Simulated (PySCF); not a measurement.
# SiSe (SMILES [Si][Se]) at wB97X-V/STO-6G

What is the vertical singlet–triplet gap of SiSe at wB97X-V/STO-6G? Input form: a Python script.

The calculation is run with PySCF 2.14.0.

7 further runs of the same task are left out: 7 set aside as unsound or not needed.

## (1) The molecule

The species is SiSe (2 atoms), meant as a singlet with charge 0. As SMILES, `[Si][Se]`. The coordinates come from a PBE0-D4/def2-TZVP relaxation.

Bond lengths: Si1–Se2 2.062 Å.

## (2) The energy at wB97X-V/STO-6G

Input file run.py:

```python
from pyscf import gto, dft

mol = gto.M(
    atom='''
Si     0.000000     0.000000     0.059413
Se     0.000000     0.000000     3.955367
''',
    unit='bohr',
    basis='sto-6g',
    verbose=3,
    charge=0,
    max_memory=1860,
)

myscf = dft.RKS(mol, xc='wb97x-v')
myscf.nlcgrids.level = 1
myscf.conv_tol = 1e-10
myscf.grids.level = 5
myscf.kernel()
if not myscf.converged:
    myscf = myscf.newton().run(myscf.mo_coeff, myscf.mo_occ)

e_tot = myscf.e_tot
print('E(%s) = %.9f' % ('WB97X-V', e_tot))
```

Command:

```console
OMP_NUM_THREADS=1 python run.py
```

Output:

```text
converged SCF energy = -2677.26894482947
E(WB97X-V) = -2677.268944829
```

Run time: 16 s. Hardware: 1 thread of Arm Neoverse V1, shared host; peak memory 0.21 GiB.

## (3) The triplet at the same level

Input file run.py:

```python
from pyscf import gto, dft

mol = gto.M(
    atom=[
    ('Si', (0.000000, 0.000000, 0.031440)),
    ('Se', (-0.000000, -0.000000, 2.093090)),
],
    spin=2,
    verbose=4,
    max_memory=1860,
    basis='sto-6g',
)

calc0 = dft.UKS(mol, xc='wb97x-v')
calc0.conv_tol = 1e-10
calc0.grids.level = 5
calc0.nlcgrids.level = 1
calc0.kernel()
if not calc0.converged:
    calc0 = calc0.newton().run(calc0.mo_coeff, calc0.mo_occ)

etot = calc0.e_tot
print('E(%s) = %.9f' % ('WB97X-V', etot))
```

Command:

```console
OMP_NUM_THREADS=1 python run.py
```

Output:

```text
PySCF version 2.14.0

[INPUT] num. atoms = 2
[INPUT] num. electrons = 48
[INPUT] charge = 0
[INPUT] spin (= nelec alpha-beta = 2S) = 2
[INPUT] symmetry False subgroup None
[INPUT] Mole.unit = angstrom
[INPUT] Symbol           X                Y                Z      unit          X                Y                Z       unit  Magmom
[INPUT]  1 Si     0.000000000000   0.000000000000   0.031440000000 AA    0.000000000000   0.000000000000   0.059412989356 Bohr   0.0
[INPUT]  2 Se     0.000000000000   0.000000000000   2.093090000000 AA    0.000000000000   0.000000000000   3.955366854066 Bohr   0.0

nuclear repulsion = 122.178038172299
number of shells = 13
number of NR pGTOs = 162
number of NR cGTOs = 27
basis = sto-6g
ecp = {}

[... 43 lines left out ...]
[... the frontier-level lines of each cycle are left out ...]
[... 3 lines left out ...]
[... 5 lines left out ...]
[... 50 lines left out ...]
converged SCF energy = -2677.13367024273  <S^2> = 2.0095905  2S+1 = 3.0063868
E(WB97X-V) = -2677.133670243
```

Run time: 23 s. Hardware: 1 thread of Arm Neoverse V1, shared host; peak memory 0.21 GiB.

## (4) Outcome

Level: wB97X-V/STO-6G.

| quantity | value |
| --- | --- |
| singlet: total energy | -2677.26894 Eh |
| singlet: dipole moment | 2.83 D |
| singlet: HOMO energy | -6.74 eV |
| singlet: LUMO energy | 3.89 eV |
| singlet: HOMO–LUMO gap | 10.63 eV |
| triplet: total energy | -2677.13367 Eh |
| triplet: dipole moment | 3.08 D |
| triplet: HOMO energy (highest over α and β) | -3.18 eV |
| triplet: LUMO energy (lowest over α and β) | 0.05 eV |
| triplet: ⟨S²⟩ | 2.010 |
| vertical energy of the triplet above the singlet | 3.681 eV |

**Reading.** At this shape the triplet lies 3.68 eV (85 kcal/mol) above the singlet. In a minimal basis such a difference can be off by several eV, whatever the method.
